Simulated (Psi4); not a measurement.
**CH5BO2 (SMILES COBO) at B3LYP/6-31G(d) (spherical functions)**

Aim: the vertical ionisation energy of CH5BO2 at B3LYP/6-31G* (spherical functions), from 2 runs. 

Program for the calculation: Psi4 1.11.

1 further run of the same task is left out (set aside as unsound or not needed). Runs told in other sessions of the task aren't counted.

## Step 1: Starting point

CH5BO2 has 9 atoms, charge 0, and is taken as a singlet. SMILES: `COBO`. The coordinates come from a PBE0-D4/def2-TZVP relaxation. This is one conformer, not always the lowest.

Bond lengths: C1–O2 1.410 Å, O2–B3 1.356 Å, B3–O4 1.356 Å, C1–H5 1.094 Å, C1–H6 1.092 Å, C1–H7 1.092 Å, B3–H8 1.199 Å, O4–H9 0.962 Å. Some angles: C1–O2–B3 121.7°, O2–B3–O4 119.6°, O2–C1–H5 111.5°, O2–C1–H6 109.2°, O2–C1–H7 109.3°, O2–B3–H8 121.8°, O4–B3–H8 118.6°, B3–O4–H9 112.1°, H5–C1–H6 109.1°, H5–C1–H7 109.0°.

## Step 2: Energy and gradient at B3LYP/6-31G(d) (spherical functions)

The input, ch5bo2.inp:

```
memory 2200 mb

molecule m {
  0 1
  C      0.281800     0.801900    -1.057400
  O     -0.113500     0.454800     0.251000
  B     -0.134900    -0.834100     0.671600
  O     -0.524600    -1.118500     1.938500
  H      0.568100    -0.079800    -1.637600
  H      1.131400     1.486400    -1.006200
  H     -0.544800     1.307500    -1.561700
  H      0.183900    -1.738400    -0.047600
  H     -0.758900    -0.326300     2.432200
  units angstrom
  symmetry c1
  no_reorient
  no_com
}

set puream true
set e_convergence 1e-09
set d_convergence 1e-08
set scf_type pk
set dft_radial_points 99
set dft_spherical_points 590

e, wfn = gradient('b3lyp/6-31G*', return_wfn=True)
oeprop(wfn, 'MAYER_INDICES', 'WIBERG_LOWDIN_INDICES', 'LOWDIN_CHARGES')
```

Run with:

```bash
psi4 -n 1 ch5bo2.inp ch5bo2.out
```

ch5bo2.out:

```text
[...]
  Running in c1 symmetry.
[...]
  Nuclear repulsion =  115.438950461155656
[...]
  Multiplicity = 1
[...]
  Nalpha       = 16
  Nbeta        = 16
[...]
    Number of basis functions: 66
[...]
   @RKS iter   1:  -216.24207274320460   -4.06394e-01   1.17912e-02 DIIS/ADIIS
[...]
   @RKS iter  11:  -216.49591243708491   -7.95808e-13   2.07029e-09 DIIS
[...]
    Orbital Energies [Eh]
    ---------------------
    Doubly Occupied:
       1A    -19.153670     2A    -19.146510     3A    -10.229429
       4A     -6.772370     5A     -1.041951     6A     -1.008246
       7A     -0.699054     8A     -0.556074     9A     -0.515762
      10A     -0.469025    11A     -0.460145    12A     -0.379153
      13A     -0.361375    14A     -0.358391    15A     -0.316374
      16A     -0.294854
[...]
  @RKS Final Energy:  -216.49591243708491
   => Energetics <=
    Nuclear Repulsion Energy =            115.4389504611556561
    One-Electron Energy =                -523.6958655917846954
    Two-Electron Energy =                 214.9315555778368036
    DFT Exchange-Correlation Energy =     -23.1705528842926576
    Empirical Dispersion Energy =           0.0000000000000000
    VV10 Nonlocal Energy =                  0.0000000000000000
    Total Energy =                       -216.4959124370849111
[...]
 Multipole Moments:
 ------------------------------------------------------------------------------------
     Multipole            Electronic (a.u.)      Nuclear  (a.u.)        Total (a.u.)
 ------------------------------------------------------------------------------------
 L = 1.  Multiply by 2.5417464519 to convert [e a0] to [Debye]
 Dipole X            :          6.6811609           -6.6306710            0.0504899
 Dipole Y            :          8.2346278           -7.5953762            0.6392516
 Dipole Z            :        -24.3516478           24.0159624           -0.3356854
 Magnitude           :                                                    0.7237932
[...]
  -Total Gradient:
     Atom            X                  Y                   Z
    ------   -----------------  -----------------  -----------------
       1       -0.001039406911    -0.000813446340     0.003269435885
       2        0.001489714456    -0.002761696140    -0.003564988542
       3       -0.001031077865     0.002445844758     0.002168010319
       4       -0.000563714596     0.009541006223    -0.000859228750
       5       -0.000617662676     0.001109134778     0.001560997335
       6       -0.001777750114    -0.001567087927     0.000268728418
       7        0.001530757564    -0.001222039541     0.001337912076
       8        0.000384268298     0.000180422353    -0.001155266385
       9        0.001623048045    -0.006908820391    -0.003020477857
[...]
```

Run time: 15 s. Hardware: 1 thread of AMD EPYC 7R43 (Zen 3), shared host; peak memory 1.1 GiB.

## Step 3: The doublet cation: the energy at UB3LYP/6-31G(d) (spherical functions)

The input, ch5bo2.json:

```json
{
  "schema_name": "qcschema_input",
  "schema_version": 1,
  "molecule": {
    "schema_name": "qcschema_molecule",
    "schema_version": 2,
    "symbols": ["C", "O", "B", "O", "H", "H", "H", "H", "H"],
    "geometry": [0.53252482, 1.51537138, -1.9981964, -0.21448392, 0.85944744, 0.47432126, -0.25492405, -1.57622056, 1.26914007, -0.99135032, -2.11365867, 3.66323409, 1.07355341, -0.15080014, -3.0946155, 2.13803614, 2.80888891, -1.90144243, -1.02952279, 2.47081691, -2.95118529, 0.34752063, -3.2850999, -0.08995096, -1.43411316, -0.61661763, 4.59619188],
    "molecular_charge": 1,
    "molecular_multiplicity": 2,
    "fix_symmetry": "c1",
    "fix_com": true,
    "fix_orientation": true
  },
  "driver": "energy",
  "model": {
    "method": "b3lyp",
    "basis": "6-31G*"
  },
  "keywords": {
    "reference": "uks",
    "puream": true,
    "e_convergence": 1e-09,
    "d_convergence": 1e-08,
    "scf_type": "pk",
    "dft_radial_points": 99,
    "dft_spherical_points": 590,
    "maxiter": 100,
    "scf_properties": ["MAYER_INDICES", "WIBERG_LOWDIN_INDICES", "MULLIKEN_CHARGES"]
  }
}
```

Run with:

```bash
psi4 --qcschema ch5bo2.json -n 1 --memory 2200MB
```

stdout:

```text
[...]
  Running in c1 symmetry.
[...]
  Nuclear repulsion =  115.438950572107530
[...]
  Multiplicity = 2
[...]
  Nalpha       = 16
  Nbeta        = 15
[...]
    Number of basis functions: 66
[...]
   @UKS iter   1:  -215.95775812878389   -1.22080e-01   8.71788e-03 DIIS/ADIIS
[...]
   @UKS iter  17:  -216.10088809367764   -5.40012e-12   4.55431e-09 DIIS
[...]
   @S^2 Observed:                7.631371742E-01
[...]
    Orbital Energies [Eh]
    ---------------------
    Alpha Occupied:
       1A    -19.512742     2A    -19.455186     3A    -10.486895
       4A     -7.042833     5A     -1.371858     6A     -1.309604
       7A     -0.979033     8A     -0.830798     9A     -0.803122
      10A     -0.765833    11A     -0.752774    12A     -0.657831
      13A     -0.648593    14A     -0.623795    15A     -0.617655
      16A     -0.584983
    Alpha Virtual:
      17A     -0.207899    18A     -0.139598    19A     -0.118369
      20A     -0.086770    21A     -0.055101    22A     -0.052737
      23A     -0.022123    24A      0.040297    25A      0.078789
[...]
  @UKS Final Energy:  -216.10088809367764
   => Energetics <=
    Nuclear Repulsion Energy =            115.4389505721075295
    One-Electron Energy =                -514.6422140725637746
    Two-Electron Energy =                 205.9534416996885966
    DFT Exchange-Correlation Energy =     -22.8510662929099624
    Empirical Dispersion Energy =           0.0000000000000000
    VV10 Nonlocal Energy =                  0.0000000000000000
    Total Energy =                       -216.1008880936776393
  UHF NO Occupations:
  HONO-2 :   14  A 1.9996728
  HONO-1 :   15  A 1.9943634
[...]
 Multipole Moments:
 ------------------------------------------------------------------------------------
     Multipole            Electronic (a.u.)      Nuclear  (a.u.)        Total (a.u.)
 ------------------------------------------------------------------------------------
 L = 1.  Multiply by 2.5417464519 to convert [e a0] to [Debye]
 Dipole X            :          6.5229004           -6.6306710           -0.1077706
 Dipole Y            :          8.2508899           -7.5953762            0.6555137
 Dipole Z            :        -23.8323303           24.0159624            0.1836322
 Magnitude           :                                                    0.6892267
[...]
  Mulliken Charges: (a.u.)
   Center  Symbol    Alpha    Beta     Spin     Total
       1     C     3.15702  3.12012  0.03691 -0.27714
       2     O     4.35710  3.80858  0.54853 -0.16568
       3     B     2.25723  2.36294 -0.10571  0.37983
       4     O     4.35934  3.98395  0.37539 -0.34329
       5     H     0.37066  0.37438 -0.00372  0.25496
       6     H     0.38590  0.30949  0.07641  0.30461
       7     H     0.38680  0.30756  0.07924  0.30564
       8     H     0.47007  0.46677  0.00329  0.06316
       9     H     0.25587  0.26621 -0.01034  0.47791
   Total alpha = 16.00000, Total beta = 15.00000, Total charge =  1.00000
[...]
```

The result, in JSON:

```text
{
 "driver": "energy",
 "model": {
  "method": "b3lyp",
  "basis": "6-31G*"
 },
 "success": true,
 "return_result": -216.10088809367764,
 "properties": {
  "calcinfo_nbasis": 66,
  "calcinfo_nmo": 66,
  "calcinfo_nalpha": 16,
  "calcinfo_nbeta": 15,
  "calcinfo_natom": 9,
  "nuclear_repulsion_energy": 115.43895057210753,
  "return_energy": -216.10088809367764,
  "scf_one_electron_energy": -514.6422140725638,
  "scf_two_electron_energy": 205.9534416996886,
  "scf_xc_energy": -22.851066292909962,
  "scf_dipole_moment": [-0.10777058701651931, 0.6555137095909949, 0.18363215203038408],
  "scf_total_energy": -216.10088809367764,
  "scf_iterations": 17
 }
}
```

It took 29 s on 1 thread of AMD EPYC 7R43 (Zen 3), shared host; peak memory 1.1 GiB.

## Step 4: Summary of results

Level: B3LYP/6-31G* (spherical functions).

```
                                          quantity          value
                      singlet CH5BO2: total energy  -216.49591 Eh
                     singlet CH5BO2: dipole moment         1.84 D
                       singlet CH5BO2: HOMO energy       -8.02 eV
                       singlet CH5BO2: LUMO energy        1.50 eV
                     singlet CH5BO2: HOMO–LUMO gap        9.52 eV
          singlet CH5BO2: largest force on an atom     0.493 eV/Å
                      doublet cation: total energy  -216.10089 Eh
doublet cation: HOMO energy (highest over α and β)      -15.79 eV
 doublet cation: LUMO energy (lowest over α and β)      -13.48 eV
                              doublet cation: ⟨S²⟩          0.763
vertical ionisation energy (to the doublet cation)      10.749 eV
```

What this shows: The vertical ionisation energy comes to 10.75 eV (1037 kJ/mol). The largest force (singlet CH5BO2) is 0.49 eV/Å: the shape isn't a stationary point for this species at this level. The negative HOMO energy of the first species, 8.02 eV, lies 2.73 eV below that difference.
